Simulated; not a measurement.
**N on Ru(0001): molecular dynamics**

Purpose: to see how the atoms of the slab or sheet move when hot. The start is relaxed first. Runs: 300 steps of 1 fs under a Langevin thermostat at 900 K; 200 steps of 1 fs under a Nosé-Hoover thermostat at 1800 K. The slab cell is 2×3, 3 layers thick, and the adsorbate is set down on it by hand.

Method: DFT PBE+D3(BJ), plane waves, PAW, scalar-relativistic, no spin polarisation.

**1. The structure to begin with**

The cell holds 19 atoms (NRu18): a = 5.400 Å, b = 8.100 Å, c = 17.277 Å, α = 90.00°, β = 90.00°, γ = 60.00°.

The coordinates stand in the first input below.

**2. Relaxing the start**

input.yaml

```yaml
accuracy: low
crystal:
  lattice:
    - [5.4, 0.0, 0.0]
    - [4.05, 7.014806, 0.0]
    - [0.0, 0.0, 17.2768]
  atoms:
    - { symbol: Ru, position: [0.0, 0.0, 0.0578811] }
    - { symbol: Ru, position: [0.5, 0.0, 0.0578811] }
    - { symbol: Ru, position: [0.0, 0.3333333, 0.0578811] }
    - { symbol: Ru, position: [0.5, 0.3333333, 0.0578811] }
    - { symbol: Ru, position: [0.0, 0.6666667, 0.0578811] }
    - { symbol: Ru, position: [0.5, 0.6666667, 0.0578811] }
    - { symbol: Ru, position: [-0.1666667, 0.2222222, 0.181654] }
    - { symbol: Ru, position: [0.3333333, 0.2222222, 0.181654] }
    - { symbol: Ru, position: [-0.1666667, 0.5555556, 0.181654] }
    - { symbol: Ru, position: [0.3333333, 0.5555556, 0.181654] }
    - { symbol: Ru, position: [-0.1666667, 0.8888889, 0.181654] }
    - { symbol: Ru, position: [0.3333333, 0.8888889, 0.181654] }
    - { symbol: Ru, position: [0.0, 0.0, 0.3054269] }
    - { symbol: Ru, position: [0.5, 0.0, 0.3054269] }
    - { symbol: Ru, position: [0.0, 0.3333333, 0.3054269] }
    - { symbol: Ru, position: [0.5, 0.3333333, 0.3054269] }
    - { symbol: Ru, position: [0.0, 0.6666667, 0.3054269] }
    - { symbol: Ru, position: [0.5, 0.6666667, 0.3054269] }
    - { symbol: "N", position: [0.5056279, 0.0066776, 0.4333441] }
basis:
  ecutwfc: 420.0
kpoints:
  mp_grid: { grid: [2, 2, 1] }
hamiltonian:
  xc: pbe
  dispersion: d3bj
  pseudopotentials: { kind: paw, paw: { folder: soft_1 } }
scf:
  occupations: { method: fermi_dirac, width: 0.05 }
  lower_state_search: "off"
relax:
  f_tol: 0.08
  max_steps: 25
  adjacent_minimum: "off"
  constraints: [{ sites: [0, 1, 2, 3, 4, 5] }]
output:
  write_density: true
  write_potential: true
  elf: true
  volumetric_format: npy
```

Run with:

```
$ dft run input.yaml --threads 4 --pin off --max-ram 10240MiB --backend cpu --events-out ev --progress --plain --runs-dir out
```

What it wrote (excerpt; [...] marks lines left out):

```text
Warning: RAYON_NUM_THREADS=4 ignored (pool sized by the plan → 4); use --threads N
[...]
Pseudopotentials: kind: paw
Pseudopotential: Ru, paw, valence charge 16, recommended cutoff 420 eV (normal), <dir>
Pseudopotential: N, paw, valence charge 5, recommended cutoff 420 eV (normal), <dir>
Functional definition: PBE
[...]
Crystal: 19 atoms, lattice volume = 654.444 Å³
Basis set: ecut = 420 eV, 12751 PW (Γ), exchange–correlation on 80×120×240 points (8 copies of the dense FFT grid, shifted against one another)
Bands: 176, of which v1, the nominal top of the filled ones, is band 147 counted from 1 (146 counted from 0)
Symmetry: 1 space group operations
Space group: P1 (ITA 1), of the structure as read, at distance tolerance 8.7e-5 Å
k-points: 4
[...]
relax step  11: F+E_penalty+E_count = -106196.47110925 eV  Δ(F+E_penalty+E_count) = -8.352e-2 eV  max|allowed force component| = 3.722e-1 eV/Å  Δτ_max = 0.1949 Å  (5 SCF iters, dr2 threshold 1.00e-4 eV, accepted)
[...]
relax step  16: F+E_penalty+E_count = -106198.10296126 eV  Δ(F+E_penalty+E_count) = -2.323e-1 eV  max|allowed force component| = 4.363e-1 eV/Å  Δτ_max = 0.1950 Å  (5 SCF iters, dr2 threshold 1.00e-4 eV, accepted)
[...]
relax step  19: F+E_penalty+E_count = -106198.15101261 eV  Δ(F+E_penalty+E_count) = -4.689e-3 eV  max|allowed force component| = 5.140e-2 eV/Å  Δτ_max = 0.0192 Å  (5 SCF iters, dr2 threshold 9.12e-6 eV, accepted)
[...]
relax step  20: F+E_penalty+E_count = -106198.15101348 eV  Δ(F+E_penalty+E_count) = -8.697e-7 eV  max|allowed force component| = 5.115e-2 eV/Å  Δτ_max = 0.0000 Å  (4 SCF iters, accepted)
NSCF: frozen V_eff on 4 k-points
[...]
```

**3. More of the same log: start relaxed**

Output, continued:

```text
WARN: The output density's exchange-correlation potential varies sharply where the density is thin. Do not read a vacuum level from v_tot or v_xc, or from such a field of the output density. On a cell that repeats whose density bears no net charge and no dipole along the vacuum's axis use v_es (v_loc + v_h of the components); under efield.dipole_correction with no amplitude use v_es + v_field, which holds any external_charges[].barrier, or the levels of the report's work_function block, which leave it out; under a non-zero efield.amplitude the vacuum is tilted and has no level; on a cell that repeats and bears such a dipole with no correction it is tilted too, and efield.dipole_correction with no amplitude gives each side of its ramp a level where efield: is served; in a cell that repeats whose density bears a net charge (total_charge, or a fill off its count) it is curved and has none; of a slab under crystal.periodic whose density bears no net charge use v_es, which has a level on each side, short of where the two are joined; of another it falls or rises all the way out and has none; of a slab beside external_charges read slab_vacuum_level instead, which it has where they leave it neutral. The grid or the basis barely resolves most such structure, and the values can differ between equally converged runs; as a rule a tighter scf.convergence.dr2_threshold does not remove it. Where the density itself ripples (under the LDA too) a higher basis.ecutwfc lessens it. The files hold the spikes' plane waves up to the density's cutoff. Files: v_tot_of_output_density and the like, and their columns of v_z.tsv (output.write_potential); v_xc_of_output_density and the like, and their columns of v_comp_z.tsv (output.write_potential_components). Measured: with its Gaussian average of σ = 0.25 Å subtracted twice, the exchange-correlation potential is over 0.1 eV at 1904 of the grid points where the equally averaged density (valence and model cores) is under 1e-3 e/Å³, and 0.828 eV at the most among them, at an averaged density of 4.1e-7 e/Å³. The input density's (outcome.potential() and, of a run that writes arrays, v_tot and v_xc) is over 0.1 eV, so measured, at 928 points of its own thin density, 0.505 eV at the most. See output.write_potential in the manual, Limitations
Free energy (F): -106198.151013 eV
Harris-Foulkes:  -106198.151013 eV  (|F-HF|=1.66e-8)
Internal energy: -106197.997215 eV  (E = F + TS)
E sigma→0 (E₀):  -106198.074114 eV
Entropy (-TS):   -0.153799 eV (-8.095 meV/atom)
Fermi energy:    5.850302 eV
--- Per-component energies (eV) ---
  E_band       = -6049.646195
  E_kinetic    = 8391.540213
  E_local      = -268146.752168  (includes V_loc(G=0)·N_el)
  E_nonlocal   = 7481.398369
[...]
  E_hartree    = 127662.030189
  E_xc         = -3104.569524
  E_vxc        = -3924.306613  (∫ρ·V_xc dr)
  E_paw        = -63159.505708  (= ΣΔE_a)
  E_vpaw       = -5175.602311  (= ΣTr[D̂ρ^β])
  E_aug_tail   = 0.012386  (compensation charges beyond the density's cutoff)
  E_ewald      = 84685.494061
  E_disp       = -7.645034  (pairwise vdW)
  E_smearing   = -0.153799  (= −TS)
  E_closure    = -0.000000  (closes the sum)
  Σ components = -106198.151013   (vs F -106198.151013, Δ=0.00e0)
--- Forces (eV/Å), atoms counted from 1 ---
  atom   1  Ru     0.02450654     0.00335954     0.12519069
  atom   2  Ru     0.01779487    -0.16604758     0.00499198
  atom   3  Ru     0.04948849     0.10064558     0.12940640
  atom   4  Ru    -0.00805357     0.00124498     0.13183085
  atom   5  Ru    -0.05418420    -0.00097325    -0.17578106
  atom   6  Ru    -0.02140685     0.06448121    -0.20967256
  atom   7  Ru    -0.00364119    -0.00867187     0.00183518
  atom   8  Ru     0.00029635    -0.00174249     0.00731084
  atom   9  Ru    -0.02658478    -0.01702264    -0.04464926
  atom  10  Ru     0.03121538     0.00534194    -0.01606112
  atom  11  Ru    -0.00549031    -0.00969389    -0.01106825
  atom  12  Ru    -0.01152924    -0.00621958     0.01631331
  atom  13  Ru    -0.00763453     0.00083600    -0.00359733
  atom  14  Ru    -0.02684460    -0.04046859     0.01043364
  atom  15  Ru    -0.00518728     0.01904680     0.00923650
  atom  16  Ru     0.03059259     0.03329908    -0.00791522
  atom  17  Ru     0.04089950     0.03140718     0.05114892
  atom  18  Ru    -0.04316005    -0.03471148    -0.01433843
  atom  19  N      0.01890914     0.02587618    -0.00458509
  max |Σ_I F_I| component: 3.00e-5 eV/Å
--- Band table (eV) ---
  k-point 0: bands = ["-67.5878", "-67.5084", "-67.4966", "-67.4710", "-67.4582", "-67.3944", "-67.2372", "-67.2050", "-67.1603", "-66.9761", "-66.9517", "-66.9233", "-66.8847", "-66.8765", "-66.8741", "-66.8664", "-66.8448", "-66.7841", "-37.9468", "-37.9267", "-37.8594", "-37.8532", "-37.8315", "-37.8086", "-37.7952", "-37.7693", "-37.7428", "-37.7079", "-37.6967", "-37.5328", "-37.5025", "-37.4633", "-37.3984", "-37.3487", "-37.3128", "-37.2683", "-37.2295", "-37.2197", "-37.2045", "-37.1863", "-37.1596", "-37.1365", "-37.1253", "-37.1112", "-37.0793", "-37.0727", "-37.0536", "-37.0456", "-37.0264", "-36.9884", "-36.9421", "-36.9008", "-36.8868", "-36.8749", "-36.8647", "-36.8577", "-36.8440", "-36.8292", "-36.8226", "-36.8123", "-36.7871", "-36.7577", "-36.7473", "-36.7354", "-36.7090", "-36.6701", "-36.6201", "-36.6097", "-36.5820", "-36.5762", "-36.4970", "-36.4571", "-9.2011", "-1.4923", "-0.5369", "-0.4118", "-0.3592", "-0.2510", "-0.0645", "-0.0446", "0.0041", "0.1056", "0.2602", "0.3158", "0.3579", "0.3787", "0.4458", "0.5007", "0.5353", "0.5759", "0.7671", "0.8339", "1.1664", "1.1748", "1.5920", "1.6144", "1.7907", "1.8585", "1.9228", "1.9536", "2.0163", "2.0858", "2.1539", "2.2727", "2.4335", "2.7996", "2.8607", "2.8850", "3.0242", "3.1278", "3.1666", "3.2063", "3.2446", "3.3303", "3.3699", "3.4091", "3.4794", "3.4809", "3.5200", "3.5396", "3.6291", "3.6488", "3.7491", "3.8964", "3.9812", "4.1379", "4.2820", "4.3861", "4.5282", "4.6483", "4.6529", "4.7314", "4.8511", "4.8970", "4.9178", "4.9413", "4.9782", "5.0040", "5.0622", "5.3043", "5.6236", "5.7105", "5.8646", "5.9085", "5.9667", "6.0515", "6.1049", "6.1769", "6.2198", "6.2806", "6.3014", "6.4013", "6.4142", "6.4232", "6.5100", "6.6087", "6.6921", "6.8135", "6.8523", "6.9054", "6.9346", "6.9475", "6.9960", "7.1494", "7.3133", "7.3235", "7.3741", "7.3959", "7.4797", "7.6463", "7.8466", "7.8847", "8.2963", "8.5378", "9.0308", "9.5897"]
  k-point 1: bands = ["-67.5628", "-67.5545", "-67.4783", "-67.4705", "-67.4582", "-67.3923", "-67.2319", "-67.2106", "-67.1604", "-66.9763", "-66.9360", "-66.9233", "-66.9180", "-66.8741", "-66.8668", "-66.8600", "-66.8441", "-66.7827", "-38.0000", "-37.9580", "-37.8892", "-37.8706", "-37.8444", "-37.8262", "-37.7946", "-37.7512", "-37.7101", "-37.7056", "-37.5490", "-37.5094", "-37.4801", "-37.4348", "-37.4074", "-37.3758", "-37.3465", "-37.2994", "-37.2886", "-37.2617", "-37.2334", "-37.1677", "-37.1587", "-37.1415", "-37.1246", "-37.1031", "-37.0877", "-37.0728", "-37.0408", "-37.0074", "-36.9673", "-36.9437", "-36.9099", "-36.8910", "-36.8801", "-36.8684", "-36.8640", "-36.8554", "-36.8442", "-36.8260", "-36.8233", "-36.7983", "-36.7678", "-36.7627", "-36.7482", "-36.7020", "-36.6980", "-36.6739", "-36.6634", "-36.6369", "-36.6280", "-36.5894", "-36.5196", "-36.4866", "-9.1962", "-0.8174", "-0.5906", "-0.4008", "-0.3768", "-0.3350", "-0.2358", "-0.1058", "-0.0609", "0.0273", "0.2422", "0.3330", "0.3721", "0.3977", "0.4436", "0.5157", "0.7082", "0.7646", "0.7981", "0.9811", "1.1231", "1.1613", "1.4797", "1.7061", "1.7904", "1.8684", "1.9301", "2.0532", "2.0811", "2.1414", "2.1613", "2.1992", "2.2672", "2.3194", "2.5174", "2.8066", "2.9083", "3.0300", "3.0322", "3.1387", "3.2208", "3.2814", "3.4328", "3.5260", "3.5311", "3.5480", "3.5821", "3.5977", "3.6347", "3.6687", "3.7151", "3.8199", "4.0258", "4.1159", "4.1818", "4.3213", "4.3339", "4.4242", "4.4588", "4.5454", "4.6049", "4.6943", "4.7483", "4.7582", "4.8787", "4.9391", "5.0243", "5.0900", "5.1545", "5.3393", "5.4548", "5.6943", "5.8228", "6.0120", "6.0555", "6.0882", "6.1444", "6.2608", "6.2719", "6.3490", "6.3677", "6.6038", "6.7853", "6.8851", "6.9875", "7.1108", "7.1290", "7.1430", "7.1707", "7.3038", "7.3555", "7.4118", "7.6069", "7.6145", "7.6822", "7.8291", "7.8455", "8.0984", "8.1935", "8.4097", "8.8621", "8.9586", "9.2309", "9.6720"]
  k-point 2: bands = ["-67.5462", "-67.5210", "-67.5111", "-67.4863", "-67.4591", "-67.3936", "-67.2223", "-67.2022", "-67.1761", "-66.9603", "-66.9433", "-66.9114", "-66.9065", "-66.8881", "-66.8741", "-66.8711", "-66.8445", "-66.7851", "-37.8756", "-37.8465", "-37.8268", "-37.7871", "-37.7822", "-37.7597", "-37.7411", "-37.7014", "-37.6745", "-37.6355", "-37.6145", "-37.5750", "-37.5635", "-37.5210", "-37.4553", "-37.4204", "-37.3346", "-37.2899", "-37.2733", "-37.2509", "-37.2156", "-37.1799", "-37.1519", "-37.1084", "-37.0857", "-37.0735", "-37.0615", "-37.0564", "-37.0259", "-36.9970", "-36.9632", "-36.9603", "-36.9382", "-36.9185", "-36.9118", "-36.8894", "-36.8668", "-36.8628", "-36.8512", "-36.8330", "-36.8274", "-36.8173", "-36.8134", "-36.7997", "-36.7819", "-36.7591", "-36.7526", "-36.7250", "-36.6885", "-36.6408", "-36.6234", "-36.6028", "-36.5895", "-36.5544", "-9.1386", "-0.5614", "-0.2293", "-0.0593", "0.1632", "0.2342", "0.2735", "0.4338", "0.4896", "0.5931", "0.6738", "0.7048", "0.7500", "0.8156", "0.8512", "0.9512", "0.9719", "1.1204", "1.1681", "1.2307", "1.3578", "1.4762", "1.7537", "1.7569", "1.8286", "1.9010", "1.9584", "1.9719", "1.9866", "2.0374", "2.1059", "2.1215", "2.1837", "2.6489", "2.6768", "2.8160", "2.8988", "2.9243", "2.9372", "3.0423", "3.0769", "3.1709", "3.4359", "3.4655", "3.4686", "3.5161", "3.5476", "3.5563", "3.5878", "3.6449", "3.6896", "3.7444", "3.8060", "3.8289", "3.9844", "3.9956", "4.0697", "4.0939", "4.1268", "4.1583", "4.1696", "4.2003", "4.3676", "4.4109", "4.5509", "4.7001", "4.7390", "4.8328", "4.9971", "5.0984", "5.1812", "5.2976", "5.3584", "5.4687", "5.4818", "5.5794", "5.8377", "5.9916", "6.0649", "6.1264", "6.1509", "6.1851", "6.1956", "6.2432", "6.3118", "6.3212", "6.3316", "6.4667", "6.5994", "6.6037", "6.6666", "6.7303", "6.8717", "7.1468", "7.2023", "7.2242", "7.2599", "7.4312", "7.4761", "7.8870", "8.2246", "8.8829", "9.2992", "9.5123"]
  k-point 3: bands = ["-67.5538", "-67.5265", "-67.4933", "-67.4800", "-67.4674", "-67.3963", "-67.2239", "-67.2014", "-67.1753", "-66.9595", "-66.9433", "-66.9196", "-66.9079", "-66.8784", "-66.8736", "-66.8603", "-66.8550", "-66.7867", "-37.8619", "-37.8482", "-37.8272", "-37.8049", "-37.7904", "-37.7783", "-37.7559", "-37.7359", "-37.7131", "-37.6465", "-37.5744", "-37.5066", "-37.4924", "-37.4594", "-37.4476", "-37.4086", "-37.3858", "-37.3519", "-37.3080", "-37.2429", "-37.2254", "-37.1775", "-37.1721", "-37.1238", "-37.0919", "-37.0818", "-37.0595", "-37.0322", "-37.0199", "-36.9995", "-36.9823", "-36.9608", "-36.9146", "-36.9082", "-36.8974", "-36.8745", "-36.8615", "-36.8519", "-36.8464", "-36.8291", "-36.8172", "-36.8055", "-36.7926", "-36.7720", "-36.7669", "-36.7542", "-36.7287", "-36.7120", "-36.7061", "-36.7005", "-36.6680", "-36.6420", "-36.5896", "-36.5506", "-9.1386", "-0.5116", "-0.1777", "-0.0162", "0.2033", "0.3366", "0.5027", "0.5316", "0.5854", "0.6162", "0.6818", "0.7028", "0.7617", "0.8667", "0.9117", "1.0240", "1.0557", "1.1737", "1.2226", "1.2986", "1.3619", "1.5236", "1.7204", "1.7751", "1.8277", "1.8496", "1.8957", "1.9403", "1.9565", "2.0144", "2.0696", "2.2111", "2.2748", "2.3635", "2.3867", "2.6062", "2.7125", "2.8481", "2.8640", "3.0315", "3.1241", "3.2500", "3.2576", "3.3060", "3.3440", "3.4183", "3.5173", "3.5589", "3.5914", "3.6517", "3.7124", "3.7459", "3.7545", "3.7777", "3.8065", "3.8300", "3.8342", "3.9240", "3.9732", "3.9961", "4.0193", "4.1732", "4.2244", "4.2608", "4.3846", "4.5639", "4.6054", "4.7493", "4.8718", "5.0127", "5.1153", "5.2070", "5.3190", "5.3631", "5.4614", "5.5636", "5.7383", "5.8218", "5.8753", "5.9809", "6.1137", "6.1474", "6.2385", "6.3043", "6.4634", "6.6170", "6.7859", "6.8153", "6.8934", "6.9644", "6.9958", "7.2111", "7.2309", "7.3280", "7.3752", "7.5980", "7.7669", "8.0963", "8.3581", "8.5673", "8.6671", "8.9467", "9.1154", "9.7303"]
--- Relaxed structure (20 steps of the walk, 20 accepted, 0 SCFs on fresh bases) ---
  F+E_penalty+E_count = -106198.15101348 eV   max|allowed force component| = 5.115e-2 eV/Å
  atoms:
    - { symbol: Ru, position: [0.0, 0.0, 0.05788109999999999] }
    - { symbol: Ru, position: [0.5, 0.0, 0.05788109999999999] }
    - { symbol: Ru, position: [-2.7755575615628914e-17, 0.3333333, 0.05788109999999999] }
    - { symbol: Ru, position: [0.5, 0.3333333, 0.05788109999999999] }
    - { symbol: Ru, position: [0.0, 0.6666666999999998, 0.05788109999999999] }
    - { symbol: Ru, position: [0.4999999999999999, 0.6666666999999998, 0.05788109999999999] }
    - { symbol: Ru, position: [-0.16897942836971522, 0.2223464574445408, 0.17806021054937599] }
    - { symbol: Ru, position: [0.33658236641094585, 0.22090573809296216, 0.1778396950170244] }
    - { symbol: Ru, position: [-0.1701714092274674, 0.5574505825377973, 0.17747429096615652] }
    - { symbol: Ru, position: [0.3379960924888873, 0.5542118321542131, 0.1777271594693977] }
    - { symbol: Ru, position: [-0.17007920946480892, 0.8941075287223541, 0.1784302913067466] }
    - { symbol: Ru, position: [0.3342825115631307, 0.8877457004015505, 0.1751862006948682] }
    - { symbol: Ru, position: [-0.01262276027212127, 0.005480025018760805, 0.300434195759743] }
    - { symbol: Ru, position: [0.5045199067570186, 0.004393685749194296, 0.3005637466686282] }
    - { symbol: Ru, position: [-0.007539507268039258, 0.3430609303721617, 0.2966095697949439] }
    - { symbol: Ru, position: [0.4954937471246107, 0.335905175032277, 0.2979048258666808] }
    - { symbol: Ru, position: [0.008322740866657241, 0.6582892916163413, 0.29640526037613646] }
    - { symbol: Ru, position: [0.5073683006129677, 0.6580635314564877, 0.29996009190068773] }
    - { symbol: N, position: [0.3320231983738497, -0.11035233652510924, 0.36140321808048653] }
```

Wall time 2.1 min (4 threads of Arm Neoverse V2, shared host); peak memory 2.2 GiB.

Step by step:

```tsv
step	energy from step 1 (eV/cell)	largest force component (eV/Å)
1	0.0000	5.2664
2	-1.5996	5.3346
3	-2.5814	2.9772
4	-2.5888	1.4456
5	-2.8838	0.1754
6	-2.8937	0.2640
7	-2.8966	0.0730
8	-2.8983	0.0806
9	-2.9025	0.3330
10	-2.9237	0.5861
11	-3.0072	0.3722
12	-3.1858	0.8323
13	-3.5030	1.3961
14	-3.9302	1.6811
15	-4.4068	0.9918
16	-4.6391	0.4363
17	-4.6529	0.5599
18	-4.6824	0.2312
19	-4.6871	0.0514
20	-4.6871	0.0511
```

Step 1 is the start. Step 20 solves the same geometry again. 6 atoms are held fixed.

The atom that moved most is N19, by 2.05 Å.

(Continued in part 2 of 3.)
